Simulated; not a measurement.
# Si215B: the cost of one run

All numbers are computed with an electronic-structure code (PAW, plane waves).

1 further run of the same task is left out (for a known fault of the program).

### 1 The system as built

216 atoms (215 Si, 1 B); a = 16.298 Å, b = 16.298 Å, c = 16.298 Å, α = 90.00°, β = 90.00°, γ = 90.00°. All atoms were shaken off their sites by about 0.02 Å along each axis. Defect site 1: (0.417, 0.417, 0.417).

Plan of the steps: (2) PBEsol relaxation at the single k point (¼, ¼, ¼), on 1 × NVIDIA GB300 Max-Q with 32 threads of Arm Neoverse-V2; (3) HSE06 single point at the single k point (¼, ¼, ¼), on 1 × NVIDIA GB300 Max-Q with 32 threads of Arm Neoverse-V2.

### 2 Relaxing the atoms with PBEsol

The input, in.yaml:

```yaml
crystal:
  lattice:
    - [16.298369, 0.000000, 0.000000]
    - [0.000000, 16.298369, 0.000000]
    - [0.000000, 0.000000, 16.298369]
  atoms:
    - { symbol: Si, position: [0.001290, 0.001812, 0.999567] }
    - { symbol: Si, position: [0.000368, 0.998721, 0.332898] }
    - { symbol: Si, position: [0.000740, 0.001664, 0.666893] }
    - { symbol: Si, position: [0.001596, 0.335111, 0.998918] }
    # ... 9 atom lines left out here ...
    - { symbol: Si, position: [0.334244, 0.333963, 0.331854] }
    # ... 52 atom lines left out here ...
    - { symbol: Si, position: [0.499643, 0.499432, 0.334603] }
    # ... 17 atom lines left out here ...
    - { symbol: Si, position: [0.251297, 0.582041, 0.418128] }
    # ... 5 atom lines left out here ...
    - { symbol: Si, position: [0.580924, 0.249786, 0.416589] }
    # ... 2 atom lines left out here ...
    - { symbol: Si, position: [0.581401, 0.581185, 0.416527] }
    # ... 26 atom lines left out here ...
    - { symbol: Si, position: [0.499971, 0.334105, 0.498398] }
    # ... 53 atom lines left out here ...
    - { symbol: Si, position: [0.334666, 0.499695, 0.498120] }
    # ... 26 atom lines left out here ...
    - { symbol: Si, position: [0.417769, 0.583101, 0.582746] }
    # ... 13 atom lines left out here ...
    - { symbol: B, position: [0.416067, 0.418251, 0.417550] }
  symmetry: { detect: false }
kpoints:
  mp_grid: { grid: [1, 1, 1], shift: [0.25, 0.25, 0.25] }
hamiltonian:
  xc: pbesol
total_charge: 1
scf:
  occupations: { method: fermi_dirac, width: 0.01 }
relax:
  f_tol: 0.03
  max_steps: 80
  escape_saddle: false
  adjacent_minimum: "off"
output:
  forces: true
  eigenvalues: true
  populations: true
  charged_corrections: { epsilon: 11.7 }
```

The run is started by

```
$ dft run in.yaml --threads 32 --pin off --max-ram 171000MiB --runs-dir r --events-out ev --progress --plain --backend cuda --devices 0,
```

**Question.** How long does this run take on 1 × NVIDIA GB300 Max-Q with 32 threads of Arm Neoverse-V2, shared host, and how much memory does it need?

About 27 s, with a peak of 3.3 GiB on the host.
